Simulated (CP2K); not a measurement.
**CuNH3F (SMILES [NH3]->[Cu][F]): GFN1-xTB**

What is the vertical singlet–triplet gap of CuNH3F at GFN1-xTB? 

The calculation is run with CP2K 2026.2.

1 further run of the same task is left out (set aside as unsound or not needed).

## Step 1: The molecule

CuNH3F has 6 atoms, charge 0, and is taken as a singlet. As SMILES, `[NH3]->[Cu][F]`. The shape comes from GFN2-xTB, which is rough for such elements, and wasn't checked as a minimum.

Bond lengths: Cu1–N2 1.895 Å, Cu1–F6 1.696 Å, N2–H3 1.016 Å, N2–H4 1.016 Å, N2–H5 1.016 Å. Angles: N2–Cu1–F6 179.3°, Cu1–N2–H3 109.2°, Cu1–N2–H4 108.4°, Cu1–N2–H5 109.0°, H3–N2–H4 110.0°, H3–N2–H5 110.0°, H4–N2–H5 110.1°.

## Step 2: Energy and forces at GFN1-xTB

Input file molecule.inp:

```
&GLOBAL
 PROJECT molecule
 RUN_TYPE ENERGY_FORCE
 PRINT_LEVEL MEDIUM
&END GLOBAL

&FORCE_EVAL
 METHOD QUICKSTEP
 &DFT
  # Quickstep
  &QS
   METHOD XTB
   EPS_DEFAULT 1.0E-10
   &XTB
    GFN_TYPE 1
    CHECK_ATOMIC_CHARGES F
   &END XTB
  &END QS
  &POISSON
   PERIODIC NONE
   POISSON_SOLVER ANALYTIC
  &END POISSON
  &SCF
   SCF_GUESS ATOMIC
   EPS_SCF 1.0E-07
   MAX_SCF 100
   &DIAGONALIZATION
    ALGORITHM STANDARD
   &END DIAGONALIZATION
   &MIXING
    METHOD BROYDEN_MIXING
    ALPHA 0.3
    NBUFFER 8
   &END MIXING
  &END SCF
  # extra output
  &PRINT
   &MOMENTS
    PERIODIC F
    REFERENCE COM
    MAX_MOMENT 1
   &END MOMENTS
   &MO ON
    ENERGIES T
    OCCUPATION_NUMBERS T
    NDIGITS 6
    &EACH
     QS_SCF 0
    &END EACH
    ADD_LAST NUMERIC
   &END MO
   &HIRSHFELD OFF
   &END HIRSHFELD
  &END PRINT
 &END DFT
 &SUBSYS
  # vacuum box
  &CELL
   ABC 9.5 9.7 11.9
   PERIODIC NONE
  &END CELL
  &COORD
   Cu     4.524170     4.821615     5.680580
   N      4.538650     4.813845     7.575220
   H      4.131230     5.679725     7.915440
   H      5.501950     4.736295     7.889000
   H      3.998050     4.020275     7.907610
   F      4.530650     4.819175     3.984560
  &END COORD
 &END SUBSYS
 # extra output
 &PRINT
  &FORCES ON
  &END FORCES
 &END PRINT
&END FORCE_EVAL
```

The run is started by

```bash
$ OMP_NUM_THREADS=1 cp2k.psmp molecule.inp > molecule.out
```

The program printed:

```text
CP2K| version string:                                       CP2K version 2026.2
[...]
 GLOBAL| Method name                                                        CP2K
[...]
 GLOBAL| Run type                                                   ENERGY_FORCE
[...]
                             - Atoms:                                          6
[...]
                             - Spherical basis functions:                     23
[...]
 Number of electrons:                                                         26
[...]
     1 NoMix/Diag. 0.30E+00    0.0     0.35788950       -14.4377625158 -1.44E+01
[...]
    22 Broy./Diag. 0.30E+00    0.0     0.00000001       -14.4943618991  4.71E-08
  *** SCF run converged in    22 steps ***
[...]
 TB_DIPOLE| Moment [Debye]          0.01624592      -0.00822744       6.73032317
 TB_DIPOLE| Derivative [a.u.]       0.00000000       0.00000000       0.00000000
[...]
 ENERGY| Total FORCE_EVAL ( QS ) energy [hartree]            -14.494361893337366
 FORCES| Atomic forces [hartree/bohr]
 FORCES|   Atom     x               y               z               |f|
 FORCES|      1 -6.94715534E-05  9.18107458E-06 -2.75280177E-03   2.75369355E-03
 FORCES|      2  1.11455455E-04 -1.84924319E-04  1.36718760E-02   1.36735808E-02
 FORCES|      3  4.30653092E-03 -9.11042086E-03  2.67143328E-03   1.04250915E-02
 FORCES|      4 -1.03396826E-02  6.84749578E-04  2.98036175E-03   1.07824151E-02
 FORCES|      5  6.03686755E-03  8.56763360E-03  2.68855072E-03   1.08201858E-02
 FORCES|      6 -4.56997462E-05  3.37809272E-05 -1.92594199E-02   1.92595038E-02
 FORCES| Sum    -8.83828058E-17 -3.28242208E-17 -4.85722573E-17
 FORCES| Total atomic force                                       1.06057598E-16
[...]
```

Run time: 0.26 s. Hardware: 1 thread of Arm Neoverse V2, shared host.

## Step 3: The triplet, same level

Input file job.inp:

```
&GLOBAL
 PROJECT_NAME job
 RUN_TYPE ENERGY_FORCE
 PRINT_LEVEL MEDIUM
&END GLOBAL

&FORCE_EVAL
 METHOD QUICKSTEP
 &DFT
  MULTIPLICITY 3
  UNRESTRICTED_KOHN_SHAM T
  &QS
   METHOD XTB
   EPS_DEFAULT 1.0E-10
   &XTB
    GFN_TYPE 1
    CHECK_ATOMIC_CHARGES F
   &END XTB
  &END QS
  &POISSON
   PERIODIC NONE
   POISSON_SOLVER ANALYTIC
  &END POISSON
  &SCF
   SCF_GUESS ATOMIC
   EPS_SCF 1.0E-07
   MAX_SCF 30
   &OT
    MINIMIZER DIIS
    PRECONDITIONER FULL_SINGLE_INVERSE
   &END OT
   &OUTER_SCF
    EPS_SCF 1.0E-07
    MAX_SCF 5
   &END OUTER_SCF
  &END SCF
  &PRINT
   &MOMENTS
    PERIODIC F
    REFERENCE COM
    MAX_MOMENT 1
   &END MOMENTS
   &MO_CUBES
    NLUMO 5
    NHOMO -1
    WRITE_CUBE F
   &END MO_CUBES
   &HIRSHFELD OFF
   &END HIRSHFELD
  &END PRINT
 &END DFT
 ! atoms, cell and kinds
 &SUBSYS
  ! box in angstrom
  &CELL
   ABC 9.5 9.7 11.9
   PERIODIC NONE
  &END CELL
  &COORD
   Cu     4.524170     4.821615     5.680580
   N      4.538650     4.813845     7.575220
   H      4.131230     5.679725     7.915440
   H      5.501950     4.736295     7.889000
   H      3.998050     4.020275     7.907610
   F      4.530650     4.819175     3.984560
  &END COORD
 &END SUBSYS
 &PRINT
  &FORCES ON
  &END FORCES
 &END PRINT
&END FORCE_EVAL
```

The run is started by

```bash
$ OMP_NUM_THREADS=1 cp2k.psmp -i job.inp > job.out 2>&1
```

The program printed:

```text
CP2K| version string:                                       CP2K version 2026.2
[...]
 GLOBAL| Method name                                                        CP2K
[...]
 GLOBAL| Run type                                                   ENERGY_FORCE
[...]
                             - Atoms:                                          6
[...]
                             - Spherical basis functions:                     23
[...]
 Number of electrons:                                                         14
[...]
     1 OT DIIS     0.80E-01    0.0     0.03490112       -14.2147988193 -1.42E+01
[...]
     1 OT DIIS     0.80E-01    0.0     0.00000010       -14.2785600508 -5.63E-12
  *** SCF run converged in     1 steps ***
[...]
 TB_DIPOLE| Moment [Debye]          0.01769367      -0.01383476       2.45669163
 TB_DIPOLE| Derivative [a.u.]       0.00000000       0.00000000       0.00000000
[...]
 ENERGY| Total FORCE_EVAL ( QS ) energy [hartree]            -14.278560050776511
 FORCES| Atomic forces [hartree/bohr]
 FORCES|   Atom     x               y               z               |f|
 FORCES|      1 -6.08040101E-03  3.41682446E-03 -6.34809547E-03   9.43102762E-03
 FORCES|      2  4.66298274E-03 -2.70330557E-03  6.33181630E-02   6.35471560E-02
 FORCES|      3  6.27864811E-03 -1.42633759E-02 -3.56591476E-03   1.59869029E-02
 FORCES|      4 -1.60791369E-02  1.44242964E-03 -1.41211183E-03   1.62053481E-02
 FORCES|      5  8.59932891E-03  1.35717558E-02 -2.75360650E-03   1.63010233E-02
 FORCES|      6  2.61857812E-03 -1.46432834E-03 -4.92384344E-02   4.93297540E-02
 FORCES| Sum     3.94649591E-17 -1.62413485E-16 -1.38777878E-17
 FORCES| Total atomic force                                       1.67714687E-16
[...]
```

It took 0.58 s on 1 thread of Arm Neoverse V2, shared host.

## Step 4: Results

At GFN1-xTB:

```
                                          quantity         value
                             singlet: total energy  -14.49436 Eh
singlet: dipole moment (from atomic charges alone)        6.73 D
                              singlet: HOMO energy     -10.21 eV
                        singlet: dispersion energy  -2.83 kJ/mol
                 singlet: largest force on an atom    0.990 eV/Å
                             triplet: total energy  -14.27856 Eh
triplet: dipole moment (from atomic charges alone)        2.46 D
       triplet: HOMO energy (highest over α and β)      -4.35 eV
                        triplet: dispersion energy  -2.83 kJ/mol
                 triplet: largest force on an atom    3.268 eV/Å
  vertical energy of the triplet above the singlet      5.872 eV
```

What this shows: The method runs without spin polarisation, so open shells lack the exchange term that lowers high spin: such gaps come out too high and can have the wrong sign. The largest force (singlet) is 0.99 eV/Å: the shape isn't a stationary point for this species at this level. At this shape the triplet lies 5.87 eV (135 kcal/mol) above the singlet. The dipole (singlet) comes from point charges on the atoms alone, without atomic dipoles, so it is partial. The dipole (triplet) comes from point charges on the atoms alone, without atomic dipoles, so it is partial.
